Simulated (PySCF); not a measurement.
# BCNF2 (SMILES N#CB(F)F): HF/cc-pVTZ

What is the vertical ionisation energy of BCNF2 at HF/cc-pVTZ? The job is set up through a Python script.

Program for the calculation: PySCF 2.14.0.

**1. The structure to begin with**

BCNF2 has 5 atoms, charge 0, and is taken as a singlet. SMILES: `N#CB(F)F`. Geometry: relaxed at PBE0-D4/def2-TZVP.

Bond lengths: N1–C2 1.150 Å, C2–B3 1.543 Å, B3–F4 1.306 Å, B3–F5 1.306 Å. Angles: N1–C2–B3 180.0°, C2–B3–F4 119.9°, C2–B3–F5 119.9°, F4–B3–F5 120.2°.

**2. A single-point energy at HF/cc-pVTZ**

The input, calc.py:

```python
from pyscf import gto

mol = gto.M(
    atom='''
N     -1.351343     3.382043     1.513671
C     -0.603579     1.520852     0.678979
B      0.400622    -0.977744    -0.441818
F      2.742371    -1.649353    -0.049511
F     -1.093585    -2.414881    -1.779933
''',
    max_memory=1860,
    unit='bohr',
    verbose=3,
    charge=0,
    basis='cc-pvtz',
    spin=0,
)

calc0 = mol.RHF()
calc0.conv_tol = 1e-10
calc0.kernel()
if not calc0.converged:
    calc0 = calc0.newton().run(calc0.mo_coeff, calc0.mo_occ)

energy = calc0.e_tot
print('E(%s) = %.9f' % ('HF', energy))
```

Started as:

```sh
$ OMP_NUM_THREADS=1 python calc.py
```

What it wrote:

```text
converged SCF energy = -316.125973430272
E(HF) = -316.125973430
```

Wall time 6 s (1 thread of Intel Xeon Platinum 8488C (Sapphire Rapids), shared host); peak memory 0.61 GiB.

**3. The doublet cation, same level**

Edit calc.py of step 2 so:

```diff
@@ -2,3 +2,3 @@
 
-mol = gto.M(
+system = gto.M(
     atom='''
@@ -10,11 +10,11 @@
 ''',
+    basis='cc-pvtz',
     max_memory=1860,
+    verbose=3,
+    charge=1,
+    spin=1,
     unit='bohr',
-    verbose=3,
-    charge=0,
-    basis='cc-pvtz',
-    spin=0,
 )
 
-calc0 = mol.RHF()
+calc0 = system.UHF()
 calc0.conv_tol = 1e-10
@@ -25,2 +25,2 @@
 energy = calc0.e_tot
-print('E(%s) = %.9f' % ('HF', energy))
+print(f'total energy: {energy:.8f} hartree')
```

Started as:

```sh
$ OMP_NUM_THREADS=1 python calc.py
```

What it wrote:

```text
converged SCF energy = -315.677034271073  <S^2> = 0.76139086  2S+1 = 2.0113586
total energy: -315.67703427 hartree
```

It took 11 s on 1 thread of Intel Xeon Platinum 8488C (Sapphire Rapids), shared host; peak memory 0.61 GiB.

**4. Results**

At HF/cc-pVTZ:

| quantity | value |
| --- | --- |
| singlet BCNF2: total energy | -316.12597 Eh |
| singlet BCNF2: dipole moment | 1.79 D |
| singlet BCNF2: HOMO energy | -13.94 eV |
| singlet BCNF2: LUMO energy | 1.58 eV |
| singlet BCNF2: HOMO–LUMO gap | 15.52 eV |
| doublet cation: total energy | -315.67703 Eh |
| doublet cation: HOMO energy (highest over α and β) | -23.77 eV |
| doublet cation: LUMO energy (lowest over α and β) | -10.80 eV |
| doublet cation: ⟨S²⟩ | 0.761 |
| vertical ionisation energy (to the doublet cation) | 12.216 eV |

**Reading.** The vertical ionisation energy comes to 12.22 eV (1179 kJ/mol). −ε(HOMO) before ionisation, 13.94 eV, is 1.72 eV above this ionisation energy. Mulliken charges (singlet BCNF2) run from -0.21 on F4 to +0.61 on B3.
